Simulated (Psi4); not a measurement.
# singlet BrHIn+: M06-2X/def2-SVPD (core potential)

We compute energy and forces of singlet BrHIn+. 

The results are computed with Psi4 1.11.

## (1) Starting point

BrHIn+ has 3 atoms, charge +1, and is taken as a singlet. As SMILES of the parent species, `[Br][InH]`. The shape is that of a PBE0-D4/def2-TZVP optimisation. That shape belongs to the parent species and isn't relaxed for this state.

Bond lengths: Br1–In2 2.511 Å, In2–H3 1.772 Å. Angles: Br1–In2–H3 115.9°.

## (2) Energy and forces at M06-2X/def2-SVPD (core potential)

Contents of run.py:

```python
import psi4

psi4.set_memory(1600000000)
psi4.set_num_threads(1)
psi4.core.set_output_file('output.dat', False)

mol = psi4.geometry("""
1 1
Br     1.752400    -0.309300     0.917000
In    -0.424600    -0.617800    -0.295300
H     -1.338700     0.862200    -0.635000
symmetry c1
""")

options = {'basis': 'def2-SVPD', 'puream': True, 'e_convergence': 1e-09, 'd_convergence': 1e-08, 'scf_type': 'pk', 'dft_radial_points': 99, 'dft_spherical_points': 590}
psi4.set_options(options)

energy_value, wavefunction = psi4.gradient("m06-2x", molecule=mol, return_wfn=True)
psi4.oeprop(wavefunction, "WIBERG_LOWDIN_INDICES", "MAYER_INDICES", "DIPOLE")
print('gradient / Eh bohr^-1')
print(energy_value.np.round(6))
print(f'energy = {wavefunction.energy():.10f} Eh')
```

Started as:

```
$ python run.py
```

output.dat:

```text
gradient() will perform analytic gradient computation.

   => Loading Basis Set <=

    Name: DEF2-SVPD
    Role: ORBITAL
    Keyword: BASIS

    !!!  WARNING: ECP capability is in beta. Please check occupations closely.  !!!

         ---------------------------------------------------------
                                   SCF
                              RKS Reference
                        1 Threads,   1525 MiB Core
         ---------------------------------------------------------

  ==> Geometry <==

    Molecular point group: c1
    Full point group: Cs

    Geometry (in Angstrom), charge = 1, multiplicity = 1:

       Center              X                  Y                   Z               Mass
    ------------   -----------------  -----------------  -----------------  -----------------
         BR           1.487354640791     0.176633188764     0.000000000000    78.918337600000
         IN          -1.004268536337    -0.133183665523    -0.000000000000   114.903878776000
         H           -1.969791830541     1.353133820195     0.000000000000     1.007825032230

  Running in c1 symmetry.

  Rotational constants: A =      6.68985  B =      0.05653  C =      0.05606 [cm^-1]
  Rotational constants: A = 200556.55241  B =   1694.71899  C =   1680.51847 [MHz]
  Nuclear repulsion =  166.249835763362228

[... 130 lines left out ...]
   @RKS iter SAD: -2762.13763551429884   -2.76214e+03   0.00000e+00
[... 2 lines left out ...]
   @RKS iter   3: -2764.22605337476671   -4.87166e-01   2.49305e-03 DIIS/ADIIS
[... 2 lines left out ...]
   @RKS iter   6: -2764.26264253023874   -9.78471e-05   2.45751e-05 DIIS
[... 2 lines left out ...]
   @RKS iter   9: -2764.26265545657816   -4.41756e-07   1.26897e-06 DIIS
[... 2 lines left out ...]
   @RKS iter  12: -2764.26265548774654   -7.32143e-11   1.77360e-08 DIIS
[... 28 lines left out ...]
    Final Occupation by Irrep:
[... 10 lines left out ...]
    One-Electron Energy =               -4236.9836221014502371
[... 2 lines left out ...]
    Empirical Dispersion Energy =           0.0000000000000000
[... 16 lines left out ...]
 Dipole X            :        -56.9547887           54.7982429           -2.1565458
[... 99 lines left out ...]
    Weights Tolerance      =       1.00E-15
[... 10 lines left out ...]
Properties will be evaluated at   0.000000,   0.000000,   0.000000 [a0]
OEProp: No title given, name of density matrix used for the following properties is 'SCF density'

 Multipole Moments:

 ------------------------------------------------------------------------------------
     Multipole            Electronic (a.u.)      Nuclear  (a.u.)        Total (a.u.)
 ------------------------------------------------------------------------------------

 L = 1.  Multiply by 2.5417464519 to convert [e a0] to [Debye]
 Dipole X            :        -56.9547887           54.7982429           -2.1565458
 Dipole Y            :         -9.4924136            8.9543509           -0.5380627
 Dipole Z            :          0.0000000            0.0000000            0.0000000
 Magnitude           :                                                    2.2226564

 ------------------------------------------------------------------------------------

  Mayer Bond Indices:

  Irrep: 1 Size: 3 x 3

                 1                   2                   3

    1     0.00000000000000     1.10084509752632     0.09072193669363
    2     1.10084509752632     0.00000000000000     0.93761486558094
    3     0.09072193669363     0.93761486558094     0.00000000000000

  Atomic Valences:

 #  #
 Irrep: 1
      1:    1.191567034219950
      2:    2.038459963107269
      3:    1.028336802274570

  Wiberg Bond Indices using Orthogonal Lowdin Orbitals:

  Irrep: 1 Size: 3 x 3

                 1                   2                   3

    1     0.00000000000000     1.80739573989124     0.17970994904165
    2     1.80739573989124     0.00000000000000     0.96814600358007
    3     0.17970994904165     0.96814600358007     0.00000000000000

  Atomic Valences:

 #  #
 Irrep: 1
      1:    1.987105688932894
      2:    2.775541743471313
      3:    1.147855952621721
```

On the terminal:

```text
gradient / Eh bohr^-1
[[ 0.018695  0.013583 -0.      ]
 [-0.025637 -0.031538  0.      ]
 [ 0.007079  0.017984 -0.      ]]
energy = -2764.2626554878 Eh
```

It took 20 s on 1 thread of AMD EPYC 7R43 (Zen 3), shared host; peak memory 1.1 GiB.

## (3) Outcome

At M06-2X/def2-SVPD (core potential):

| quantity | value |
| --- | --- |
| total energy | -2764.26266 Eh |
| HOMO energy | -14.88 eV |
| LUMO energy | -9.76 eV |
| HOMO–LUMO gap | 5.13 eV |
| largest force on an atom | 2.090 eV/Å |
